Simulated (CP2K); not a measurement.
# C2H3ClSi (SMILES ClC1=C[SiH2]1) at PBE0/TZV2P-MOLOPT-PBE0-GTH (core potential)

Aim: the energy change on altering one bond length of C2H3ClSi at PBE0/TZV2P-MOLOPT-PBE0-GTH (core potential), from 2 runs. 

Program for the calculation: CP2K 2026.2.

## 1. The system as given

The species is C2H3ClSi (7 atoms), meant as a singlet with charge 0. As SMILES, `ClC1=C[SiH2]1`. The coordinates come from a PBE0-D4/def2-TZVP relaxation.

Bond lengths: Cl1–C2 1.700 Å, C2–C3 1.327 Å, C2–Si4 1.804 Å, C3–Si4 1.819 Å, C3–H5 1.082 Å, Si4–H6 1.482 Å, Si4–H7 1.482 Å. Some angles: Cl1–C2–C3 135.8°, Cl1–C2–Si4 155.1°, C3–C2–Si4 69.2°, C2–C3–Si4 67.9°, C2–Si4–C3 43.0°, C2–C3–H5 137.0°, Si4–C3–H5 155.1°, C2–Si4–H6 121.6°, C2–Si4–H7 121.6°, C3–Si4–H6 121.6°.

## 2. The energy at PBE0/TZV2P-MOLOPT-PBE0-GTH (core potential)

File gas.inp:

```
&GLOBAL
   PROJECT_NAME gas
   RUN_TYPE ENERGY
   PRINT_LEVEL MEDIUM
&END GLOBAL

&FORCE_EVAL
   METHOD QUICKSTEP
   &DFT
      BASIS_SET_FILE_NAME BASIS_MOLOPT_UZH
      BASIS_SET_FILE_NAME BASIS_ADMM_UZH
      POTENTIAL_FILE_NAME POTENTIAL_UZH
      # Quickstep
      &QS
         METHOD GPW
         EPS_DEFAULT 1.0E-10
      &END QS
      # plane-wave cutoff in Ry
      &MGRID
         CUTOFF 400
         REL_CUTOFF 50
         NGRIDS 4
      &END MGRID
      # cluster boundary conditions
      &POISSON
         PERIODIC NONE
         POISSON_SOLVER MULTIPOLE
      &END POISSON
      # self-consistent field
      &SCF
         SCF_GUESS ATOMIC
         EPS_SCF 1.0E-06
         MAX_SCF 40
         &OT
            MINIMIZER DIIS
            PRECONDITIONER FULL_ALL
         &END OT
         &OUTER_SCF
            EPS_SCF 1.0E-06
            MAX_SCF 8
         &END OUTER_SCF
      &END SCF
      # functional
      &XC
         &XC_FUNCTIONAL
            &PBE
               SCALE_X 0.75
               SCALE_C 1.0
            &END PBE
         &END XC_FUNCTIONAL
         # exact exchange
         &HF
            FRACTION 0.25
            &SCREENING
               EPS_SCHWARZ 1.0E-09
            &END SCREENING
            &MEMORY
               MAX_MEMORY 1050
            &END MEMORY
         &END HF
      &END XC
      &AUXILIARY_DENSITY_MATRIX_METHOD
         ADMM_TYPE ADMMS
         EXCH_CORRECTION_FUNC PBEX
      &END AUXILIARY_DENSITY_MATRIX_METHOD
      # extra output
      &PRINT
         &MOMENTS
            PERIODIC F
            REFERENCE COM
            MAX_MOMENT 1
         &END MOMENTS
         &MO_CUBES
            NLUMO 1
            NHOMO -1
            WRITE_CUBE F
         &END MO_CUBES
         &HIRSHFELD OFF
         &END HIRSHFELD
      &END PRINT
   &END DFT
   # atoms, cell and kinds
   &SUBSYS
      # box in angstrom
      &CELL
         ABC 9.9 11.3 9.8
         PERIODIC NONE
      &END CELL
      &COORD
         Cl     3.501650     3.497700     5.760000
         C      4.312850     4.971100     5.511700
         C      5.507650     5.461000     5.815200
         Si     4.484950     6.662600     4.909600
         H      6.398350     5.117200     6.324100
         H      3.833050     7.802300     5.597300
         H      4.718650     6.957200     3.475900
      &END COORD
      &KIND Cl
         BASIS_SET ORB TZV2P-MOLOPT-PBE0-GTH-q7
         BASIS_SET AUX_FIT admm-tzp-q7
         POTENTIAL GTH-PBE0-q7
      &END KIND
      &KIND C
         BASIS_SET ORB TZV2P-MOLOPT-PBE0-GTH-q4
         BASIS_SET AUX_FIT admm-tzp-q4
         POTENTIAL GTH-PBE0-q4
      &END KIND
      &KIND Si
         BASIS_SET ORB TZV2P-MOLOPT-PBE0-GTH-q4
         BASIS_SET AUX_FIT admm-tzp-q4
         POTENTIAL GTH-PBE0-q4
      &END KIND
      &KIND H
         BASIS_SET ORB TZV2P-MOLOPT-PBE0-GTH-q1
         BASIS_SET AUX_FIT admm-tzp-q1
         POTENTIAL GTH-PBE0-q1
      &END KIND
   &END SUBSYS
&END FORCE_EVAL
```

Command:

```bash
$ OMP_NUM_THREADS=1 cp2k.psmp -i gas.inp > gas.out 2>&1
```

The program printed:

```text
CP2K| version string:                                       CP2K version 2026.2
[...]
 GLOBAL| Method name                                                        CP2K
[...]
 GLOBAL| Run type                                                         ENERGY
[...]
 DFT| Spin restricted Kohn-Sham (RKS) calculation                            RKS
 DFT| Multiplicity                                                             1
[...]
 DFT| Charge                                                                   0
[...]
 FUNCTIONAL| PBE:
 QS| Method:                                                                 GPW
[...]
 QS| Density cutoff [a.u.]:                                                200.0
[...]
 QS| Relative density cutoff [a.u.]:                                        25.0
[...]
                             - Atoms:                                          7
[...]
                             - Spherical basis functions:                    158
[...]
 Number of electrons:                                                         22
[...]
     1 OT DIIS     0.15E+00    5.9     0.12898791       -29.8998216615 -2.99E+01
[...]
    24 OT DIIS     0.15E+00    3.8     0.00000082       -31.9957798987 -9.23E-11
  *** SCF run converged in    24 steps ***
[...]
  Overlap energy of the core charge distribution:               0.00000169285739
  Self energy of the core charge distribution:                -74.34916656900526
  Core Hamiltonian energy:                                     19.57308066242577
  Hartree energy:                                              31.38937799583539
  Exchange-correlation energy:                                 -6.64577151560594
  Hartree-Fock Exchange energy:                                -1.96330216515766
  Total energy:                                               -31.99577989865030
[...]
                     Mulliken Population Analysis
 #  Atom  Element  Kind  Atomic population                           Net charge
       1     Cl       1          7.251510                             -0.251510
       2     C        2          3.960811                              0.039189
       3     C        2          4.121271                             -0.121271
       4     Si       3          3.616122                              0.383878
       5     H        4          0.937961                              0.062039
       6     H        4          1.056301                             -0.056301
       7     H        4          1.056025                             -0.056025
 # Total charge                             22.000000                 -0.000000
[...]
  Dipole moment [Debye]
    X=  0.7754827E+00 Y=  0.1106062E+01 Z= -0.1266507E+00  Total=      1.3567560
[...]
 WARNING : did not converge in ot_eigensolver
 number of iterations          299  exceeded maximum
 current gradient / target gradient   1.6282186246983519E-004  /    1.0000000000000001E-005
[...]
 HOMO - LUMO gap [eV] :    7.356435
 ENERGY| Total FORCE_EVAL ( QS ) energy [hartree]            -31.995779898650301
[...]
```

It took 99 s on 1 thread of Intel Xeon Platinum 8259CL at 2.50GHz (Skylake/Cascade Lake), shared host; peak memory 1 GiB.

## 3. The distorted shape, same level

File molecule.xyz:

```xyz
7

Cl    -1.881732    -2.018271     0.004396
C     -1.070532    -0.544871    -0.243904
C      0.124268    -0.054971     0.059596
Si    -0.898432     1.146629    -0.846004
H      1.727500    -0.673800     0.975600
H     -1.550332     2.286329    -0.158304
H     -0.664732     1.441229    -2.279704
```

File molecule.inp:

```
&GLOBAL
  PROJECT molecule
  RUN_TYPE ENERGY
  PRINT_LEVEL MEDIUM
&END GLOBAL

&FORCE_EVAL
  METHOD QUICKSTEP
  &DFT
    BASIS_SET_FILE_NAME BASIS_MOLOPT_UZH
    BASIS_SET_FILE_NAME BASIS_ADMM_UZH
    POTENTIAL_FILE_NAME POTENTIAL_UZH
    CHARGE 0
    MULTIPLICITY 1
    &QS
      METHOD GPW
      EPS_DEFAULT 1.0E-10
    &END QS
    &MGRID
      CUTOFF 400
      REL_CUTOFF 50
      NGRIDS 4
    &END MGRID
    &POISSON
      PERIODIC NONE
      POISSON_SOLVER MULTIPOLE
    &END POISSON
    ! self-consistent field
    &SCF
      SCF_GUESS ATOMIC
      EPS_SCF 1.0E-06
      MAX_SCF 50
      &OT ON
        MINIMIZER DIIS
        PRECONDITIONER FULL_ALL
      &END OT
      &OUTER_SCF
        EPS_SCF 1.0E-06
        MAX_SCF 10
      &END OUTER_SCF
    &END SCF
    ! functional
    &XC
      &XC_FUNCTIONAL
        &PBE
          SCALE_X 0.75
          SCALE_C 1.0
        &END PBE
      &END XC_FUNCTIONAL
      ! exact exchange
      &HF
        FRACTION 0.25
        &SCREENING
          EPS_SCHWARZ 1.0E-09
          SCREEN_ON_INITIAL_P F
        &END SCREENING
        &INTERACTION_POTENTIAL
          POTENTIAL_TYPE COULOMB
        &END INTERACTION_POTENTIAL
        &MEMORY
          MAX_MEMORY 1050
        &END MEMORY
      &END HF
    &END XC
    &AUXILIARY_DENSITY_MATRIX_METHOD
      ADMM_TYPE ADMMS
      EXCH_CORRECTION_FUNC PBEX
    &END AUXILIARY_DENSITY_MATRIX_METHOD
    ! extra output
    &PRINT
      &MOMENTS
        PERIODIC F
        REFERENCE COM
        MAX_MOMENT 1
      &END MOMENTS
      &MO_CUBES
        NLUMO 1
        NHOMO -1
        WRITE_CUBE F
      &END MO_CUBES
      &HIRSHFELD OFF
      &END HIRSHFELD
    &END PRINT
  &END DFT
  &SUBSYS
    &CELL
      ABC [angstrom] 10.6 11.3 10.3
      PERIODIC NONE
    &END CELL
    &TOPOLOGY
      COORD_FILE_NAME molecule.xyz
      COORD_FILE_FORMAT XYZ
      &CENTER_COORDINATES
      &END CENTER_COORDINATES
    &END TOPOLOGY
    &KIND Cl
      BASIS_SET ORB TZV2P-MOLOPT-PBE0-GTH-q7
      BASIS_SET AUX_FIT admm-tzp-q7
      POTENTIAL GTH-PBE0-q7
    &END KIND
    &KIND C
      BASIS_SET ORB TZV2P-MOLOPT-PBE0-GTH-q4
      BASIS_SET AUX_FIT admm-tzp-q4
      POTENTIAL GTH-PBE0-q4
    &END KIND
    &KIND Si
      BASIS_SET ORB TZV2P-MOLOPT-PBE0-GTH-q4
      BASIS_SET AUX_FIT admm-tzp-q4
      POTENTIAL GTH-PBE0-q4
    &END KIND
    &KIND H
      BASIS_SET ORB TZV2P-MOLOPT-PBE0-GTH-q1
      BASIS_SET AUX_FIT admm-tzp-q1
      POTENTIAL GTH-PBE0-q1
    &END KIND
  &END SUBSYS
&END FORCE_EVAL
```

Command:

```bash
$ OMP_NUM_THREADS=1 cp2k.psmp -i molecule.inp > molecule.out 2>&1
```

The program printed, shortened:

```text
CP2K| version string:                                       CP2K version 2026.2
[...]
 GLOBAL| Method name                                                        CP2K
[...]
 GLOBAL| Run type                                                         ENERGY
[...]
 DFT| Spin restricted Kohn-Sham (RKS) calculation                            RKS
 DFT| Multiplicity                                                             1
[...]
 DFT| Charge                                                                   0
[...]
 FUNCTIONAL| PBE:
 QS| Method:                                                                 GPW
[...]
 QS| Density cutoff [a.u.]:                                                200.0
[...]
 QS| Relative density cutoff [a.u.]:                                        25.0
[...]
                             - Atoms:                                          7
[...]
                             - Spherical basis functions:                    158
[...]
 Number of electrons:                                                         22
[...]
     1 OT DIIS     0.15E+00    6.8     0.10714118       -30.2808534471 -3.03E+01
[...]
    21 OT DIIS     0.15E+00    4.7     0.00000068       -31.8654562651 -6.80E-11
  *** SCF run converged in    21 steps ***
[...]
  Overlap energy of the core charge distribution:               0.00000125410087
  Self energy of the core charge distribution:                -74.34916656900526
  Core Hamiltonian energy:                                     19.18839822374842
  Hartree energy:                                              31.72337699900669
  Exchange-correlation energy:                                 -6.51594329362215
  Hartree-Fock Exchange energy:                                -1.91212287930637
  Total energy:                                               -31.86545626507780
[...]
                     Mulliken Population Analysis
 #  Atom  Element  Kind  Atomic population                           Net charge
       1     Cl       1          7.224336                             -0.224336
       2     C        2          3.939198                              0.060802
       3     C        2          4.205656                             -0.205656
[...]
  Dipole moment [Debye]
    X= -0.1715655E+00 Y=  0.1337574E+01 Z= -0.6118171E+00  Total=      1.4808305
[...]
 HOMO - LUMO gap [eV] :    5.051945
 ENERGY| Total FORCE_EVAL ( QS ) energy [hartree]            -31.865456265077803
[...]
```

It took 1.7 min on 1 thread of Intel Xeon Platinum 8259CL at 2.50GHz (Skylake/Cascade Lake), shared host; peak memory 1.1 GiB.

## 4. What came out

Level: PBE0/TZV2P-MOLOPT-PBE0-GTH (core potential).

| quantity | value |
| --- | --- |
| first shape: total energy | -31.99578 Eh |
| first shape: dipole moment | 1.36 D |
| first shape: HOMO energy | -7.78 eV |
| first shape: LUMO energy | -0.42 eV |
| first shape: HOMO–LUMO gap | 7.36 eV |
| distorted shape: total energy | -31.86546 Eh |
| distorted shape: dipole moment | 1.48 D |
| distorted shape: HOMO energy | -7.53 eV |
| distorted shape: LUMO energy | -2.48 eV |
| distorted shape: HOMO–LUMO gap | 5.05 eV |
| energy change with the C3–H5 bond stretched from 1.082 to 1.947 Å | 3.546 eV |

In words: With the C3–H5 bond stretched from 1.082 to 1.947 Å the energy rises by 3.55 eV (82 kcal/mol). A restricted reference can't describe the breaking bond well at this length.
